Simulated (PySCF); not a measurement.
# C5H4F2: core binding energies at several levels of theory, part 3 of 4

PySCF 2.14.0. Atoms count from 0. Earlier steps stand in the parts before.

## (7) X-ray photoelectron lines: HF, X2C

What the job is given:

```
{"job": {"kind": "xps", "xc": "HF"}, "charge": 0, "multiplicity": 1}
C      2.464071     0.013354    -0.006238
C      1.023375     0.123612    -0.121256
C     -0.183640     0.216848    -0.219864
C     -1.590106     0.331842    -0.341168
F     -2.044731     1.221925    -1.231890
C     -2.495295    -0.370237     0.355053
F     -2.129165    -1.268957     1.253709
H      2.961521     0.635134    -0.766517
H      2.794160    -1.027450    -0.150423
H      2.810863     0.346740     0.984468
H     -3.573073    -0.246942     0.226724
```

With the program's defaults for keys left out, this is: delta-SCF UKS HF, pcX-2 on the ionised atom, pcseg-1 elsewhere, spin-free X2C.

The log of the run:

```text
ground state, core basis on atom 0 (C), 149 functions
  cycle   1  E = -390.45486234  |g| = 7.08e-01
  cycle   2  E = -390.55913519  |g| = 3.71e-01
  cycle   3  E = -390.58524463  |g| = 8.65e-02
  cycle   4  E = -390.58719589  |g| = 2.75e-02
  cycle   5  E = -390.58740740  |g| = 9.28e-03
  cycle   6  E = -390.58743220  |g| = 2.63e-03
  cycle   7  E = -390.58743569  |g| = 7.45e-04
  cycle   8  E = -390.58743601  |g| = 2.36e-04
  E(ground) = -390.58743601 Eh
hole in C 1s of atom 0
  cycle   1  E = -379.31646429  |g| = 1.49e+00
  cycle   2  E = -379.67503755  |g| = 7.31e-01
  cycle   3  E = -379.85137084  |g| = 1.40e-01
  cycle   4  E = -379.85875149  |g| = 6.16e-02
  cycle   5  E = -379.86069352  |g| = 1.72e-02
  cycle   6  E = -379.86117297  |g| = 9.93e-03
  cycle   7  E = -379.86141812  |g| = 4.66e-03
  cycle   8  E = -379.86148457  |g| = 3.12e-03
  cycle   9  E = -379.86151565  |g| = 2.90e-03
  cycle  10  E = -379.86154179  |g| = 2.87e-03
  cycle  11  E = -379.86156345  |g| = 2.88e-03
  cycle  12  E = -379.86154061  |g| = 2.86e-03
  cycle  13  E = -379.86148344  |g| = 2.78e-03
  cycle  14  E = -379.86142998  |g| = 2.55e-03
  cycle  15  E = -379.86138794  |g| = 1.91e-03
  cycle  16  E = -379.86137405  |g| = 1.22e-03
  cycle  17  E = -379.86137062  |g| = 8.81e-04
  cycle  18  E = -379.86137088  |g| = 6.51e-04
  cycle  19  E = -379.86137238  |g| = 4.13e-04
  E(ion) = -379.86137238 Eh   <S^2> = 0.8069   hole on atom = 1.000   binding energy = 291.871 eV
ground state, core basis on atom 1 (C), 149 functions
  cycle   1  E = -390.59451059  |g| = 3.15e-02
  cycle   2  E = -390.59463858  |g| = 5.28e-03
  cycle   3  E = -390.59464550  |g| = 2.93e-03
  cycle   4  E = -390.59464751  |g| = 6.46e-04
  cycle   5  E = -390.59464766  |g| = 3.00e-04
  E(ground) = -390.59464766 Eh
hole in C 1s of atom 1
  cycle   1  E = -379.32892758  |g| = 1.50e+00
  cycle   2  E = -379.52346377  |g| = 1.03e+00
  cycle   3  E = -379.88359266  |g| = 2.18e-01
  cycle   4  E = -379.90415563  |g| = 6.48e-02
  cycle   5  E = -379.90714357  |g| = 3.05e-02
  cycle   6  E = -379.90916556  |g| = 2.69e-02
  cycle   7  E = -379.91194792  |g| = 2.51e-02
  cycle   8  E = -379.91659814  |g| = 2.21e-02
  cycle   9  E = -379.92233166  |g| = 1.39e-02
  cycle  10  E = -379.92209736  |g| = 1.38e-02
  cycle  11  E = -379.92310190  |g| = 1.02e-02
  cycle  12  E = -379.92381803  |g| = 9.51e-03
  cycle  13  E = -379.92468779  |g| = 6.21e-03
  cycle  14  E = -379.92475098  |g| = 2.62e-03
  cycle  15  E = -379.92481131  |g| = 1.33e-03
  cycle  16  E = -379.92481964  |g| = 6.78e-04
  cycle  17  E = -379.92482150  |g| = 3.14e-04
  E(ion) = -379.92482150 Eh   <S^2> = 1.5088   hole on atom = 1.000   binding energy = 290.341 eV
ground state, core basis on atom 2 (C), 149 functions
  cycle   1  E = -390.59558576  |g| = 2.98e-02
  cycle   2  E = -390.59568768  |g| = 1.30e-02
  cycle   3  E = -390.59572082  |g| = 6.41e-03
  cycle   4  E = -390.59573052  |g| = 4.52e-04
  E(ground) = -390.59573052 Eh
hole in C 1s of atom 2
  cycle   1  E = -379.34676940  |g| = 1.50e+00
  cycle   2  E = -379.58681734  |g| = 9.61e-01
  cycle   3  E = -379.89213902  |g| = 2.10e-01
  cycle   4  E = -379.91055399  |g| = 5.94e-02
  cycle   5  E = -379.91292216  |g| = 2.61e-02
  cycle   6  E = -379.91461893  |g| = 2.32e-02
  cycle   7  E = -379.91699287  |g| = 2.09e-02
  cycle   8  E = -379.92030649  |g| = 1.84e-02
  cycle   9  E = -379.92325489  |g| = 1.48e-02
  cycle  10  E = -379.92452941  |g| = 1.37e-02
  cycle  11  E = -379.92562382  |g| = 1.22e-02
  cycle  12  E = -379.92764113  |g| = 7.38e-03
  cycle  13  E = -379.92792443  |g| = 4.03e-03
  cycle  14  E = -379.92785757  |g| = 3.88e-03
  cycle  15  E = -379.92797125  |g| = 1.34e-03
  cycle  16  E = -379.92798155  |g| = 7.95e-04
  cycle  17  E = -379.92798560  |g| = 1.44e-04
  E(ion) = -379.92798560 Eh   <S^2> = 1.4276   hole on atom = 1.000   binding energy = 290.284 eV
ground state, core basis on atom 3 (C), 149 functions
  cycle   1  E = -390.59783528  |g| = 3.73e-02
  cycle   2  E = -390.59805367  |g| = 9.07e-03
  cycle   3  E = -390.59807409  |g| = 4.56e-03
  cycle   4  E = -390.59807890  |g| = 1.14e-03
  cycle   5  E = -390.59807943  |g| = 5.39e-04
  cycle   6  E = -390.59807956  |g| = 1.49e-04
  E(ground) = -390.59807956 Eh
hole in C 1s of atom 3
  cycle   1  E = -379.23835920  |g| = 1.50e+00
  cycle   2  E = -379.49572861  |g| = 9.47e-01
  cycle   3  E = -379.78370725  |g| = 1.88e-01
  cycle   4  E = -379.79861088  |g| = 6.53e-02
  cycle   5  E = -379.80126135  |g| = 2.75e-02
  cycle   6  E = -379.80260651  |g| = 2.02e-02
  cycle   7  E = -379.80408605  |g| = 1.66e-02
  cycle   8  E = -379.80538814  |g| = 1.47e-02
  cycle   9  E = -379.80716208  |g| = 1.25e-02
  cycle  10  E = -379.80870503  |g| = 9.35e-03
  cycle  11  E = -379.80948879  |g| = 7.51e-03
  cycle  12  E = -379.81000015  |g| = 5.79e-03
  cycle  13  E = -379.81032960  |g| = 4.14e-03
  cycle  14  E = -379.81046104  |g| = 2.98e-03
  cycle  15  E = -379.81053817  |g| = 2.05e-03
  cycle  16  E = -379.81055797  |g| = 1.28e-03
  cycle  17  E = -379.81056704  |g| = 7.34e-04
  cycle  18  E = -379.81056991  |g| = 3.94e-04
  E(ion) = -379.81056991 Eh   <S^2> = 1.2583   hole on atom = 1.000   binding energy = 293.543 eV
ground state, core basis on atom 4 (F), 149 functions
  cycle   1  E = -390.64387141  |g| = 4.14e-02
  cycle   2  E = -390.64401027  |g| = 1.06e-02
  cycle   3  E = -390.64402728  |g| = 5.92e-03
  cycle   4  E = -390.64403302  |g| = 1.01e-03
  cycle   5  E = -390.64403349  |g| = 6.11e-04
  cycle   6  E = -390.64403360  |g| = 1.22e-04
  E(ground) = -390.64403360 Eh
hole in F 1s of atom 4
  cycle   1  E = -364.29825745  |g| = 2.56e+00
  cycle   2  E = -364.95937676  |g| = 1.18e+00
  cycle   3  E = -365.19339589  |g| = 9.44e-02
  cycle   4  E = -365.19602262  |g| = 3.81e-02
  cycle   5  E = -365.19667640  |g| = 1.47e-02
  cycle   6  E = -365.19687014  |g| = 5.50e-03
  cycle   7  E = -365.19690892  |g| = 2.36e-03
  cycle   8  E = -365.19691961  |g| = 1.35e-03
  cycle   9  E = -365.19692645  |g| = 1.08e-03
  cycle  10  E = -365.19693206  |g| = 9.60e-04
  cycle  11  E = -365.19693799  |g| = 8.86e-04
  cycle  12  E = -365.19694382  |g| = 8.45e-04
  cycle  13  E = -365.19695003  |g| = 8.34e-04
  cycle  14  E = -365.19695175  |g| = 8.38e-04
  cycle  15  E = -365.19694937  |g| = 8.26e-04
  cycle  16  E = -365.19693980  |g| = 7.51e-04
  cycle  17  E = -365.19692062  |g| = 5.02e-04
  cycle  18  E = -365.19691524  |g| = 3.53e-04
  E(ion) = -365.19691524 Eh   <S^2> = 0.7644   hole on atom = 1.000   binding energy = 692.451 eV
ground state, core basis on atom 5 (C), 149 functions
  cycle   1  E = -390.59546109  |g| = 6.27e-02
  cycle   2  E = -390.59590063  |g| = 3.55e-02
  cycle   3  E = -390.59609733  |g| = 4.31e-03
  cycle   4  E = -390.59610313  |g| = 1.33e-03
  cycle   5  E = -390.59610372  |g| = 6.38e-04
  cycle   6  E = -390.59610391  |g| = 9.88e-05
  E(ground) = -390.59610391 Eh
hole in C 1s of atom 5
  cycle   1  E = -379.24931491  |g| = 1.49e+00
  cycle   2  E = -379.54500053  |g| = 9.32e-01
  cycle   3  E = -379.82141671  |g| = 1.47e-01
  cycle   4  E = -379.83185805  |g| = 5.45e-02
  cycle   5  E = -379.83387463  |g| = 2.76e-02
  cycle   6  E = -379.83513495  |g| = 1.76e-02
  cycle   7  E = -379.83595607  |g| = 1.21e-02
  cycle   8  E = -379.83641494  |g| = 9.18e-03
  cycle   9  E = -379.83693550  |g| = 6.37e-03
  cycle  10  E = -379.83724346  |g| = 4.53e-03
  cycle  11  E = -379.83740801  |g| = 3.81e-03
  cycle  12  E = -379.83752976  |g| = 3.26e-03
  cycle  13  E = -379.83764649  |g| = 2.65e-03
  cycle  14  E = -379.83773831  |g| = 1.96e-03
  cycle  15  E = -379.83778940  |g| = 1.34e-03
  cycle  16  E = -379.83781046  |g| = 8.78e-04
  cycle  17  E = -379.83781782  |g| = 5.55e-04
  cycle  18  E = -379.83781994  |g| = 3.64e-04
  E(ion) = -379.83781994 Eh   <S^2> = 0.9835   hole on atom = 1.000   binding energy = 292.748 eV
ground state, core basis on atom 6 (F), 149 functions
  cycle   1  E = -390.64372589  |g| = 4.11e-02
  cycle   2  E = -390.64386858  |g| = 9.78e-03
  cycle   3  E = -390.64388477  |g| = 5.37e-03
  cycle   4  E = -390.64388940  |g| = 8.79e-04
  cycle   5  E = -390.64388987  |g| = 2.77e-04
  E(ground) = -390.64388987 Eh
hole in F 1s of atom 6
  cycle   1  E = -364.29196678  |g| = 2.56e+00
  cycle   2  E = -364.96557794  |g| = 1.16e+00
  cycle   3  E = -365.18831557  |g| = 8.57e-02
  cycle   4  E = -365.19087223  |g| = 2.29e-02
  cycle   5  E = -365.19128844  |g| = 1.11e-02
  cycle   6  E = -365.19143165  |g| = 4.48e-03
  cycle   7  E = -365.19145633  |g| = 1.78e-03
  cycle   8  E = -365.19146355  |g| = 1.19e-03
  cycle   9  E = -365.19146803  |g| = 9.45e-04
  cycle  10  E = -365.19147135  |g| = 8.48e-04
[... 30 cycles left out ...]
  cycle  41  E = -365.19131713  |g| = 3.84e-03
  cycle  42  E = -365.19133279  |g| = 3.46e-03
  cycle  43  E = -365.19136359  |g| = 3.54e-03
  cycle  44  E = -365.19153740  |g| = 3.68e-03
  cycle  45  E = -365.19126138  |g| = 6.48e-03
  cycle  46  E = -365.19129504  |g| = 6.16e-03
  cycle  47  E = -365.19128842  |g| = 6.19e-03
  cycle  48  E = -365.19129398  |g| = 6.10e-03
  cycle  49  E = -365.19130171  |g| = 5.22e-03
  cycle  50  E = -365.19130817  |g| = 5.32e-03
hole again with damping 0.5
  cycle   1  E = -364.29196678  |g| = 2.56e+00
  cycle   2  E = -364.96557794  |g| = 1.16e+00
  cycle   3  E = -365.17305401  |g| = 3.04e-01
  cycle   4  E = -365.18879549  |g| = 8.68e-02
  cycle   5  E = -365.19043253  |g| = 3.63e-02
  cycle   6  E = -365.19116710  |g| = 1.50e-02
  cycle   7  E = -365.19138913  |g| = 6.57e-03
  cycle   8  E = -365.19145659  |g| = 1.68e-03
  cycle   9  E = -365.19146449  |g| = 1.12e-03
  cycle  10  E = -365.19146831  |g| = 9.25e-04
[... 60 cycles left out ...]
  cycle  71  E = -365.19122969  |g| = 4.07e-03
  cycle  72  E = -365.19113560  |g| = 5.39e-03
  cycle  73  E = -365.19112308  |g| = 5.39e-03
  cycle  74  E = -365.19111169  |g| = 5.60e-03
  cycle  75  E = -365.19112725  |g| = 5.58e-03
  cycle  76  E = -365.19111096  |g| = 5.66e-03
  cycle  77  E = -365.19143262  |g| = 2.13e-03
  cycle  78  E = -365.19145194  |g| = 2.20e-03
  cycle  79  E = -365.19143976  |g| = 2.38e-03
  cycle  80  E = -365.19148753  |g| = 2.84e-03
hole again, all orbitals by overlap
  cycle   1  E = -364.29196678  |g| = 2.56e+00
  cycle   2  E = -364.96557794  |g| = 1.16e+00
  cycle   3  E = -365.17305401  |g| = 3.04e-01
  cycle   4  E = -365.18879549  |g| = 8.68e-02
  cycle   5  E = -365.19043253  |g| = 3.63e-02
  cycle   6  E = -365.19116710  |g| = 1.50e-02
  cycle   7  E = -365.19138913  |g| = 6.57e-03
  cycle   8  E = -365.19145659  |g| = 1.68e-03
  cycle   9  E = -365.19146449  |g| = 1.12e-03
  cycle  10  E = -365.19146831  |g| = 9.25e-04
[... 60 cycles left out ...]
  cycle  71  E = -365.19122969  |g| = 4.07e-03
  cycle  72  E = -365.19113560  |g| = 5.39e-03
  cycle  73  E = -365.19112308  |g| = 5.39e-03
  cycle  74  E = -365.19111169  |g| = 5.60e-03
  cycle  75  E = -365.19112725  |g| = 5.58e-03
  cycle  76  E = -365.19111096  |g| = 5.66e-03
  cycle  77  E = -365.19143262  |g| = 2.13e-03
  cycle  78  E = -365.19145194  |g| = 2.20e-03
  cycle  79  E = -365.19143976  |g| = 2.38e-03
  cycle  80  E = -365.19148753  |g| = 2.84e-03
  E(ion) = -365.19148753 Eh   <S^2> = 0.7763   hole on atom = 1.000   binding energy = 692.595 eV
```

Run time: 90 s. Hardware: 1 thread of Arm Neoverse V1, shared host; peak memory 0.47 GiB.

Why it failed: The run did not converge. Numbers from the part that failed are no properties of the molecule.

## (8) Core holes by ΔSCF: SCAN, X2C

The job, as its differences from that of step 7:

```diff
@@ -1,2 +1,2 @@
-{"job": {"kind": "xps", "xc": "HF"}, "charge": 0, "multiplicity": 1}
+{"job": {"kind": "xps", "basis": "pcX-1"}, "charge": 0, "multiplicity": 1}
 C      2.464071     0.013354    -0.006238
```

Method: delta-SCF UKS SCAN, pcX-1 on the ionised atom, pcseg-1 elsewhere, spin-free X2C.

The log of the run:

```text
ground state, core basis on atom 0 (C), 128 functions
  cycle   1  E = -392.47409437  |g| = 5.74e-01
  cycle   2  E = -392.38741881  |g| = 8.83e-01
  cycle   3  E = -392.52772298  |g| = 2.12e-01
  cycle   4  E = -392.53690376  |g| = 1.05e-01
  cycle   5  E = -392.53961049  |g| = 3.14e-02
  cycle   6  E = -392.53983246  |g| = 1.00e-02
  cycle   7  E = -392.53985047  |g| = 5.09e-03
  cycle   8  E = -392.53985619  |g| = 8.48e-04
  cycle   9  E = -392.53985774  |g| = 2.46e-04
  E(ground) = -392.54143207 Eh
hole in C 1s of atom 0
  cycle   1  E = -381.26010999  |g| = 1.50e+00
  cycle   2  E = -379.29698472  |g| = 2.22e+00
  cycle   3  E = -381.12210993  |g| = 1.02e+00
  cycle   4  E = -381.67929756  |g| = 5.18e-01
  cycle   5  E = -381.80384898  |g| = 1.47e-01
  cycle   6  E = -381.80863601  |g| = 9.08e-02
  cycle   7  E = -381.81167389  |g| = 2.60e-02
  cycle   8  E = -381.81199299  |g| = 1.51e-02
  cycle   9  E = -381.81211454  |g| = 5.81e-03
  cycle  10  E = -381.81213772  |g| = 2.63e-03
  cycle  11  E = -381.81215291  |g| = 1.83e-03
  cycle  12  E = -381.81216458  |g| = 1.28e-03
  cycle  13  E = -381.81217430  |g| = 8.40e-04
  cycle  14  E = -381.81218144  |g| = 4.76e-04
  E(ion) = -381.81370612 Eh   <S^2> = 0.7713   hole on atom = 1.000   binding energy = 291.916 eV
ground state, core basis on atom 1 (C), 128 functions
  cycle   1  E = -392.54108177  |g| = 4.73e-02
  cycle   2  E = -392.53958541  |g| = 8.93e-02
  cycle   3  E = -392.54137227  |g| = 2.87e-02
  cycle   4  E = -392.54159510  |g| = 3.44e-03
  cycle   5  E = -392.54159952  |g| = 1.52e-03
  cycle   6  E = -392.54159709  |g| = 3.92e-04
  E(ground) = -392.54399973 Eh
hole in C 1s of atom 1
  cycle   1  E = -381.27407221  |g| = 1.51e+00
  cycle   2  E = -379.66004495  |g| = 2.17e+00
  cycle   3  E = -381.55620017  |g| = 7.36e-01
  cycle   4  E = -381.77236152  |g| = 3.78e-01
  cycle   5  E = -381.83792886  |g| = 1.91e-01
  cycle   6  E = -381.85460980  |g| = 6.02e-02
  cycle   7  E = -381.85596679  |g| = 2.36e-02
  cycle   8  E = -381.85637050  |g| = 1.35e-02
  cycle   9  E = -381.85658978  |g| = 1.04e-02
  cycle  10  E = -381.85675450  |g| = 6.72e-03
  cycle  11  E = -381.85689375  |g| = 3.44e-03
  cycle  12  E = -381.85692285  |g| = 2.87e-03
  cycle  13  E = -381.85693139  |g| = 1.21e-03
  cycle  14  E = -381.85693309  |g| = 6.59e-04
  cycle  15  E = -381.85693509  |g| = 3.35e-04
  E(ion) = -381.85891154 Eh   <S^2> = 0.8766   hole on atom = 1.000   binding energy = 290.756 eV
ground state, core basis on atom 2 (C), 128 functions
  cycle   1  E = -392.54090628  |g| = 6.34e-02
  cycle   2  E = -392.53366352  |g| = 1.75e-01
  cycle   3  E = -392.54184131  |g| = 1.12e-02
  cycle   4  E = -392.54186814  |g| = 4.57e-03
  cycle   5  E = -392.54187308  |g| = 1.70e-03
  cycle   6  E = -392.54187349  |g| = 3.16e-04
  E(ground) = -392.54444767 Eh
hole in C 1s of atom 2
  cycle   1  E = -381.28737854  |g| = 1.51e+00
  cycle   2  E = -380.12803379  |g| = 2.04e+00
  cycle   3  E = -381.64933233  |g| = 6.64e-01
  cycle   4  E = -381.78728318  |g| = 3.85e-01
  cycle   5  E = -381.84863368  |g| = 1.45e-01
  cycle   6  E = -381.85789790  |g| = 6.43e-02
  cycle   7  E = -381.85991148  |g| = 2.29e-02
  cycle   8  E = -381.86030225  |g| = 1.21e-02
  cycle   9  E = -381.86050509  |g| = 7.49e-03
  cycle  10  E = -381.86067031  |g| = 5.01e-03
  cycle  11  E = -381.86079935  |g| = 2.75e-03
  cycle  12  E = -381.86083215  |g| = 1.83e-03
  cycle  13  E = -381.86084429  |g| = 1.17e-03
  cycle  14  E = -381.86085370  |g| = 6.17e-04
  cycle  15  E = -381.86085569  |g| = 4.66e-04
  E(ion) = -381.86288483 Eh   <S^2> = 0.8539   hole on atom = 1.000   binding energy = 290.660 eV
ground state, core basis on atom 3 (C), 128 functions
  cycle   1  E = -392.54070439  |g| = 4.46e-02
  cycle   2  E = -392.53900627  |g| = 9.08e-02
  cycle   3  E = -392.54098124  |g| = 2.37e-02
  cycle   4  E = -392.54112712  |g| = 6.03e-03
  cycle   5  E = -392.54113308  |g| = 2.88e-03
  cycle   6  E = -392.54113448  |g| = 6.32e-04
  cycle   7  E = -392.54113524  |g| = 2.42e-04
  E(ground) = -392.54299514 Eh
hole in C 1s of atom 3
  cycle   1  E = -381.18757243  |g| = 1.51e+00
  cycle   2  E = -378.84361904  |g| = 2.60e+00
  cycle   3  E = -381.38298723  |g| = 8.80e-01
  cycle   4  E = -381.61926385  |g| = 5.48e-01
  cycle   5  E = -381.73675257  |g| = 1.73e-01
  cycle   6  E = -381.74266040  |g| = 1.31e-01
  cycle   7  E = -381.75119538  |g| = 3.00e-02
  cycle   8  E = -381.75174898  |g| = 1.64e-02
  cycle   9  E = -381.75199211  |g| = 7.00e-03
  cycle  10  E = -381.75212712  |g| = 5.39e-03
  cycle  11  E = -381.75222804  |g| = 4.61e-03
  cycle  12  E = -381.75227130  |g| = 2.48e-03
  cycle  13  E = -381.75228850  |g| = 1.20e-03
  cycle  14  E = -381.75229376  |g| = 8.07e-04
  cycle  15  E = -381.75229571  |g| = 4.86e-04
  E(ion) = -381.75540024 Eh   <S^2> = 0.8482   hole on atom = 1.000   binding energy = 293.545 eV
ground state, core basis on atom 4 (F), 128 functions
  cycle   1  E = -392.53672565  |g| = 3.87e-02
  cycle   2  E = -392.53636875  |g| = 4.57e-02
  cycle   3  E = -392.53676656  |g| = 2.12e-02
  cycle   4  E = -392.53685067  |g| = 1.18e-02
  cycle   5  E = -392.53688017  |g| = 2.59e-03
  cycle   6  E = -392.53688191  |g| = 1.03e-03
  cycle   7  E = -392.53688178  |g| = 2.42e-04
  E(ground) = -392.54057186 Eh
hole in F 1s of atom 4
  cycle   1  E = -366.17010975  |g| = 2.57e+00
  cycle   2  E = -365.22322305  |g| = 2.46e+00
  cycle   3  E = -366.41362950  |g| = 1.07e+00
  cycle   4  E = -366.79881778  |g| = 6.92e-01
  cycle   5  E = -367.01892252  |g| = 2.57e-01
  cycle   6  E = -367.04938284  |g| = 1.02e-01
  cycle   7  E = -367.05330299  |g| = 5.20e-02
  cycle   8  E = -367.05487275  |g| = 5.87e-03
  cycle   9  E = -367.05488999  |g| = 3.47e-03
  cycle  10  E = -367.05489733  |g| = 1.49e-03
  cycle  11  E = -367.05489944  |g| = 1.04e-03
  cycle  12  E = -367.05490176  |g| = 6.97e-04
  cycle  13  E = -367.05490561  |g| = 4.67e-04
  E(ion) = -367.06483679 Eh   <S^2> = 0.7585   hole on atom = 1.000   binding energy = 693.230 eV
ground state, core basis on atom 5 (C), 128 functions
  cycle   1  E = -392.53995725  |g| = 3.93e-02
  cycle   2  E = -392.53939185  |g| = 6.15e-02
  cycle   3  E = -392.54017743  |g| = 1.18e-02
  cycle   4  E = -392.54020624  |g| = 7.90e-03
  cycle   5  E = -392.54022081  |g| = 2.21e-03
  cycle   6  E = -392.54022028  |g| = 1.19e-03
  cycle   7  E = -392.54022239  |g| = 9.34e-05
  E(ground) = -392.54240768 Eh
hole in C 1s of atom 5
  cycle   1  E = -381.20349957  |g| = 1.51e+00
  cycle   2  E = -377.23001724  |g| = 2.78e+00
  cycle   3  E = -380.35840970  |g| = 1.60e+00
  cycle   4  E = -381.70280995  |g| = 4.60e-01
  cycle   5  E = -381.72148125  |g| = 3.55e-01
  cycle   6  E = -381.76745205  |g| = 1.76e-01
  cycle   7  E = -381.78180276  |g| = 7.04e-02
  cycle   8  E = -381.78433846  |g| = 1.64e-02
  cycle   9  E = -381.78448491  |g| = 8.24e-03
  cycle  10  E = -381.78452140  |g| = 4.38e-03
  cycle  11  E = -381.78454142  |g| = 2.39e-03
  cycle  12  E = -381.78455078  |g| = 1.10e-03
  cycle  13  E = -381.78455461  |g| = 5.21e-04
  cycle  14  E = -381.78455480  |g| = 3.39e-04
  E(ion) = -381.78810389 Eh   <S^2> = 0.7915   hole on atom = 1.000   binding energy = 292.640 eV
ground state, core basis on atom 6 (F), 128 functions
  cycle   1  E = -392.53671641  |g| = 4.26e-02
  cycle   2  E = -392.53583045  |g| = 6.27e-02
  cycle   3  E = -392.53683000  |g| = 2.19e-02
  cycle   4  E = -392.53694485  |g| = 1.24e-02
  cycle   5  E = -392.53697570  |g| = 3.41e-03
  cycle   6  E = -392.53697689  |g| = 1.28e-03
  cycle   7  E = -392.53697747  |g| = 1.77e-04
  E(ground) = -392.54038536 Eh
hole in F 1s of atom 6
  cycle   1  E = -366.16317383  |g| = 2.57e+00
  cycle   2  E = -364.18757689  |g| = 2.65e+00
  cycle   3  E = -364.98686709  |g| = 1.76e+00
  cycle   4  E = -366.93667745  |g| = 4.70e-01
  cycle   5  E = -366.81732382  |g| = 6.48e-01
  cycle   6  E = -367.03556726  |g| = 1.43e-01
  cycle   7  E = -367.04557636  |g| = 2.65e-02
  cycle   8  E = -367.04584421  |g| = 1.63e-02
  cycle   9  E = -367.04597457  |g| = 4.18e-03
  cycle  10  E = -367.04598066  |g| = 2.67e-03
  cycle  11  E = -367.04598291  |g| = 8.15e-04
  cycle  12  E = -367.04598418  |g| = 4.03e-04
  E(ion) = -367.05583366 Eh   <S^2> = 0.7567   hole on atom = 1.000   binding energy = 693.470 eV
```

Wall time 38 s (1 thread of Arm Neoverse V1, shared host); peak memory 0.41 GiB.

The holes in one table. −ε is the ground-state orbital energy:

```
     hole  stands for                                  environment          ΔSCF (eV)  −ε (eV)   ⟨S²⟩
C1s on C0          C0                    propargylic methyl carbon             291.92    274.6  0.771
C1s on C1          C1                                alkyne carbon  290.76 (doubtful)    274.2  0.877
C1s on C2          C2                                alkyne carbon  290.66 (doubtful)    273.9  0.854
C1s on C3          C3  fully substituted alkene carbon bonded to F             293.55    276.6  0.848
F1s on F4          F4                             vinylic fluorine             693.23    667.0  0.758
C1s on C5          C5                        alkene CH bonded to F             292.64    276.1  0.792
F1s on F6          F6                             vinylic fluorine             693.47    667.2  0.757
```

Doubtful: the ion did not converge, its hole moved, or its ⟨S²⟩ is well above 0.75. Rows just under that mark are hardly safer.

(Continued in part 4 of 4.)
